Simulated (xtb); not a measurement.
**GFN1-xTB run of C14H14 (bibenzyl)**

Aim: the vertical electron affinity of C14H14 (bibenzyl) at GFN1-xTB, from 2 runs. 

Program for the calculation: xtb 6.7.1 later snapshot.

2 further runs of the same task are left out: 1 that didn't finish, 1 set aside as unsound or not needed.

## 1. The system as given

The species is C14H14 (28 atoms), meant as a singlet with charge 0. SMILES: `c1ccc(CCc2ccccc2)cc1`. The shape is that of a GFN2-xTB optimisation. This is one conformer, not always the lowest.

Some bond lengths: C1–C2 1.384 Å, C2–C3 1.383 Å, C3–C4 1.389 Å, C4–C5 1.501 Å, C5–C6 1.543 Å, C6–C7 1.500 Å, C7–C8 1.389 Å, C8–C9 1.383 Å, C9–C10 1.384 Å, C10–C11 1.384 Å, C7–C12 1.389 Å, C11–C12 1.383 Å, C4–C13 1.389 Å, C1–C14 1.384 Å, C13–C14 1.383 Å, C1–H15 1.080 Å. Some angles: C1–C2–C3 120.1°, C2–C1–C14 119.7°, C2–C3–C4 120.7°, C3–C4–C5 120.5°, C3–C4–C13 118.8°, C5–C4–C13 120.7°, C4–C5–C6 110.2°, C5–C6–C7 110.1°, C6–C7–C8 120.4°, C6–C7–C12 120.7°.

## 2. Energy and forces at GFN1-xTB

File .CHRG:

```
0
```

File .UHF:

```
0
```

File struc.xyz:

```xyz
28

C     -0.94855    -3.09186     0.85918
C     -0.89696    -2.45481     2.08714
C     -1.04314    -1.08131     2.16190
C     -1.24657    -0.32601     1.01400
C     -1.33520     1.16981     1.09356
C      0.07711     1.79017     1.07203
C      0.77892     1.43266    -0.20496
C      0.56877     2.18022    -1.35681
C      1.15883     1.81520    -2.55320
C      1.96640     0.69262    -2.61402
C      2.18431    -0.05737    -1.47121
C      1.59404     0.31045    -0.27570
C     -1.29914    -0.97507    -0.21286
C     -1.15177    -2.34827    -0.29058
H     -0.83158    -4.16394     0.79883
H     -0.74028    -3.02942     2.98887
H     -0.99937    -0.58776     3.12317
H     -1.90388     1.55536     0.24530
H     -1.83932     1.46895     2.01503
H     -0.01159     2.87507     1.16342
H      0.64217     1.41439     1.92707
H     -0.06304     3.05700    -1.31453
H      0.98605     2.40640    -3.44122
H      2.42331     0.40298    -3.54899
H      2.81269    -0.93547    -1.51165
H      1.76312    -0.28187     0.61245
H     -1.45264    -0.39883    -1.11426
H     -1.19272    -2.83931    -1.25197
```

Launch:

```
$ xtb --gfn1 --grad --json -- struc.xyz > out.txt
```

The log of the run:

```text
* xtb version 6.7.1
   ID    Z sym.   atoms
    1    6 C      1-14
    2    1 H      15-28

           -------------------------------------------------
          |                Calculation Setup                |
           -------------------------------------------------

          program call               : xtb --gfn1 --grad --json -- struc.xyz
          coordinate file            : struc.xyz
          omp threads                :                     1

########################################################################
[WARNING] Please study the warnings concerning your input carefully
-1- prog_main_parseArguments: The use of '--gfn1' is discouraged, please use '--gfn 1' next time
########################################################################

           -------------------------------------------------
          |                 G F N 1 - x T B                 |
           -------------------------------------------------

      * Hamiltonian:
        H0-scaling (s, p, d)           1.850000    2.250000    2.000000
        zeta-weighting                 0.000000
      * Dispersion:
        s8                             2.400000
        a1                             0.630000
        a2                             5.000000
        s9                             0.000000
      * Repulsion:
        kExp                           1.500000
        rExp                           1.000000
      * Coulomb:
        alpha                          2.000000
        third order                    atomic
        anisotropic                    false
      * Halogen bond correction:
        rad-scale                      1.300000
        damping                        0.440000

          ...................................................
          :                      SETUP                      :
          :.................................................:
          :  # basis functions                  84          :
          :  # atomic orbitals                  84          :
          :  # shells                           56          :
          :  # electrons                        70          :
          :  # halogen bonds                     0          :
          :  max. iterations                   250          :
          :  Hamiltonian                  GFN1-xTB          :
          :  restarted?                      false          :
          :  GBSA solvation                  false          :
          :  PC potential                    false          :
          :  electronic temp.          300.0000000     K    :
          :  accuracy                    1.0000000          :
          :  -> integral cutoff          0.2500000E+02      :
          :  -> integral neglect         0.1000000E-07      :
          :  -> SCF convergence          0.1000000E-05 Eh   :
          :  -> wf. convergence          0.2000000E-04 e    :
          :  Broyden damping             0.4000000          :
          :  net charge                          0          :
          :  unpaired electrons                  0          :
          ...................................................

 iter      E             dE          RMSdq      gap      omega  full diag
   1    -37.7379509 -0.377380E+02  0.959E+00    4.53       0.0  T
   2    -37.7856553 -0.477044E-01  0.577E+00    4.51       1.0  T
   3    -37.7838070  0.184832E-02  0.523E-01    4.49       1.0  T
   4    -37.7885162 -0.470917E-02  0.136E-01    4.51       1.0  T
   5    -37.7892303 -0.714148E-03  0.177E-02    4.51       1.1  T
   6    -37.7892431 -0.127677E-04  0.254E-03    4.51       7.4  T
   7    -37.7892432 -0.122053E-06  0.101E-03    4.51      18.7  T
   8    -37.7892432 -0.136136E-07  0.145E-04    4.51     130.3  T
   9    -37.7892432 -0.378996E-09  0.184E-05    4.51    1025.7  T

   *** convergence criteria satisfied after 9 iterations ***

         #    Occupation            Energy/Eh            Energy/eV
      -------------------------------------------------------------
         1        2.0000           -0.6700772             -18.2337
       ...           ...                  ...                  ...
        29        2.0000           -0.4633723             -12.6090
        30        2.0000           -0.4606112             -12.5339
        31        2.0000           -0.4589586             -12.4889
        32        2.0000           -0.4374128             -11.9026
        33        2.0000           -0.4346144             -11.8265
        34        2.0000           -0.4300274             -11.7016
        35        2.0000           -0.4250541             -11.5663 (HOMO)
        36                         -0.2593792              -7.0581 (LUMO)
        37                         -0.2575864              -7.0093
        38                         -0.2536547              -6.9023
        39                         -0.2516259              -6.8471
        40                         -0.1335311              -3.6336
       ...                                ...                  ...
        84                          0.6799402              18.5021
      -------------------------------------------------------------
                  HL-Gap            0.1656749 Eh            4.5082 eV
             Fermi-level           -0.3422166 Eh           -9.3122 eV

 SCC (total)                   0 d,  0 h,  0 min,  0.058 sec
 SCC setup                      ...        0 min,  0.000 sec (  0.582%)
 Dispersion                     ...        0 min,  0.000 sec (  0.290%)
 classical contributions        ...        0 min,  0.000 sec (  0.087%)
 integral evaluation            ...        0 min,  0.011 sec ( 19.680%)
 iterations                     ...        0 min,  0.019 sec ( 31.792%)
 molecular gradient             ...        0 min,  0.027 sec ( 46.659%)
 printout                       ...        0 min,  0.001 sec (  0.863%)

         :::::::::::::::::::::::::::::::::::::::::::::::::::::
         ::                     SUMMARY                     ::
         :::::::::::::::::::::::::::::::::::::::::::::::::::::
         :: total energy             -37.127820425231 Eh    ::
         :: gradient norm              0.011688390664 Eh/a0 ::
         :: HOMO-LUMO gap              4.508244382302 eV    ::
         ::.................................................::
         :: SCC energy               -37.789243206678 Eh    ::
         :: -> electrostatic           0.001279657228 Eh    ::
         :: repulsion energy           0.679227822116 Eh    ::
         :: dispersion energy         -0.017805040669 Eh    ::
         :: halogen bond corr.         0.000000000000 Eh    ::
         :: add. restraining           0.000000000000 Eh    ::
         :: total charge               0.000000000000 e     ::
         :::::::::::::::::::::::::::::::::::::::::::::::::::::

           -------------------------------------------------
          |                Property Printout                |
           -------------------------------------------------

    * Orbital Energies and Occupations

         #    Occupation            Energy/Eh            Energy/eV
      -------------------------------------------------------------
         1        2.0000           -0.6700772             -18.2337
       ...           ...                  ...                  ...
        23        2.0000           -0.5182133             -14.1013
        24        2.0000           -0.5058018             -13.7636
        25        2.0000           -0.4993162             -13.5871
        26        2.0000           -0.4978757             -13.5479
        27        2.0000           -0.4892590             -13.3134
        28        2.0000           -0.4661530             -12.6847
        29        2.0000           -0.4633723             -12.6090
        30        2.0000           -0.4606112             -12.5339
        31        2.0000           -0.4589586             -12.4889
        32        2.0000           -0.4374128             -11.9026
        33        2.0000           -0.4346144             -11.8265
        34        2.0000           -0.4300274             -11.7016
        35        2.0000           -0.4250541             -11.5663 (HOMO)
        36                         -0.2593792              -7.0581 (LUMO)
        37                         -0.2575864              -7.0093
        38                         -0.2536547              -6.9023
        39                         -0.2516259              -6.8471
        40                         -0.1335311              -3.6336
        41                         -0.1286270              -3.5001
        42                         -0.1151002              -3.1320
        43                         -0.1141543              -3.1063
        44                         -0.1020081              -2.7758
        45                         -0.0988407              -2.6896
        46                         -0.0983831              -2.6771
       ...                                ...                  ...
        84                          0.6799402              18.5021
      -------------------------------------------------------------
                  HL-Gap            0.1656749 Eh            4.5082 eV
             Fermi-level           -0.3422166 Eh           -9.3122 eV

  Mulliken/CM5 charges         n(s)   n(p)   n(d)
     1     -0.03352 -0.08998   1.055  2.979  0.000
     2     -0.02680 -0.08317   1.055  2.972  0.000
     3     -0.04234 -0.09684   1.057  2.985  0.000
     4      0.00807 -0.00798   1.083  2.909  0.000
     5     -0.04416 -0.14814   1.030  3.014  0.000
     6     -0.04411 -0.14806   1.030  3.014  0.000
     7      0.00812 -0.00794   1.083  2.909  0.000
     8     -0.04235 -0.09686   1.057  2.985  0.000
     9     -0.02675 -0.08312   1.055  2.972  0.000
    10     -0.03353 -0.08998   1.055  2.979  0.000
    11     -0.02616 -0.08256   1.055  2.971  0.000
    12     -0.03925 -0.09366   1.058  2.981  0.000
    13     -0.03926 -0.09366   1.058  2.981  0.000
    14     -0.02620 -0.08263   1.055  2.971  0.000
    15      0.02829  0.08473   0.972  0.000  0.000
    16      0.02805  0.08446   0.972  0.000  0.000
    17      0.02740  0.08483   0.973  0.000  0.000
    18      0.03089  0.08806   0.969  0.000  0.000
    19      0.03208  0.08791   0.968  0.000  0.000
    20      0.03208  0.08788   0.968  0.000  0.000
    21      0.03087  0.08802   0.969  0.000  0.000
    22      0.02740  0.08482   0.973  0.000  0.000
    23      0.02805  0.08446   0.972  0.000  0.000
    24      0.02829  0.08472   0.972  0.000  0.000
    25      0.02851  0.08499   0.971  0.000  0.000
    26      0.02889  0.08730   0.971  0.000  0.000
    27      0.02889  0.08733   0.971  0.000  0.000
    28      0.02854  0.08505   0.971  0.000  0.000

Wiberg/Mayer (AO) data.
largest (>0.10) Wiberg bond orders for each atom

 ---------------------------------------------------------------------------
     #   Z sym  total        # sym  WBO       # sym  WBO       # sym  WBO
 ---------------------------------------------------------------------------
     1   6      3.996 --    14      1.440     2      1.439    15      0.974
                             4      0.110
     2   6      3.996 --     3      1.447     1      1.439    16      0.974
                            13      0.111
     3   6      3.996 --     2      1.447     4      1.413    17      0.973
                            14      0.111
     4   6      3.990 --     3      1.413    13      1.413     5      1.014
                             1      0.110
     5   6      3.997 --     4      1.014    18      0.976    19      0.974
                             6      0.966
     6   6      3.997 --     7      1.014    21      0.976    20      0.974
                             5      0.966
     7   6      3.990 --    12      1.413     8      1.413     6      1.014
                            10      0.110
     8   6      3.996 --     9      1.447     7      1.413    22      0.973
                            11      0.111
     9   6      3.996 --     8      1.447    10      1.439    23      0.974
                            12      0.111
    10   6      3.996 --    11      1.440     9      1.439    24      0.974
                             7      0.110
    11   6      3.996 --    12      1.446    10      1.440    25      0.974
                             8      0.111
    12   6      3.996 --    11      1.446     7      1.413    26      0.972
                             9      0.111
    13   6      3.996 --    14      1.446     4      1.413    27      0.972
                             2      0.111
    14   6      3.996 --    13      1.446     1      1.440    28      0.974
                             3      0.111
    15   1      1.003 --     1      0.974
    16   1      1.003 --     2      0.974
    17   1      1.002 --     3      0.973
    18   1      1.007 --     5      0.976
    19   1      1.006 --     5      0.974
    20   1      1.006 --     6      0.974
    21   1      1.007 --     6      0.976
    22   1      1.002 --     8      0.973
    23   1      1.003 --     9      0.974
    24   1      1.003 --    10      0.974
    25   1      1.003 --    11      0.974
    26   1      1.005 --    12      0.972
    27   1      1.005 --    13      0.972
    28   1      1.003 --    14      0.974
 ---------------------------------------------------------------------------

Topologies differ in total number of bonds
Writing topology from bond orders to xtbtopo.mol

 dipole moment from electron density (au)
     X       Y       Z
  -0.0626   0.1442   0.1056  total (Debye):    0.481

           -------------------------------------------------
          | TOTAL ENERGY              -37.127820425231 Eh   |
          | GRADIENT NORM               0.011688390664 Eh/α |
          | HOMO-LUMO GAP               4.508244382302 eV   |
           -------------------------------------------------

------------------------------------------------------------------------
------------------------------------------------------------------------
 total:
 * wall-time:     0 d,  0 h,  0 min,  0.077 sec
 *  cpu-time:     0 d,  0 h,  0 min,  0.073 sec
 * ratio c/w:     0.949 speedup
 SCF:
 * wall-time:     0 d,  0 h,  0 min,  0.058 sec
 *  cpu-time:     0 d,  0 h,  0 min,  0.055 sec
 * ratio c/w:     0.938 speedup
```

Standard error:

```text
normal termination of xtb
```

Wall time 0.098 s (1 thread of Arm Neoverse N1, shared host).

(Part 1 of 2 ends here.)
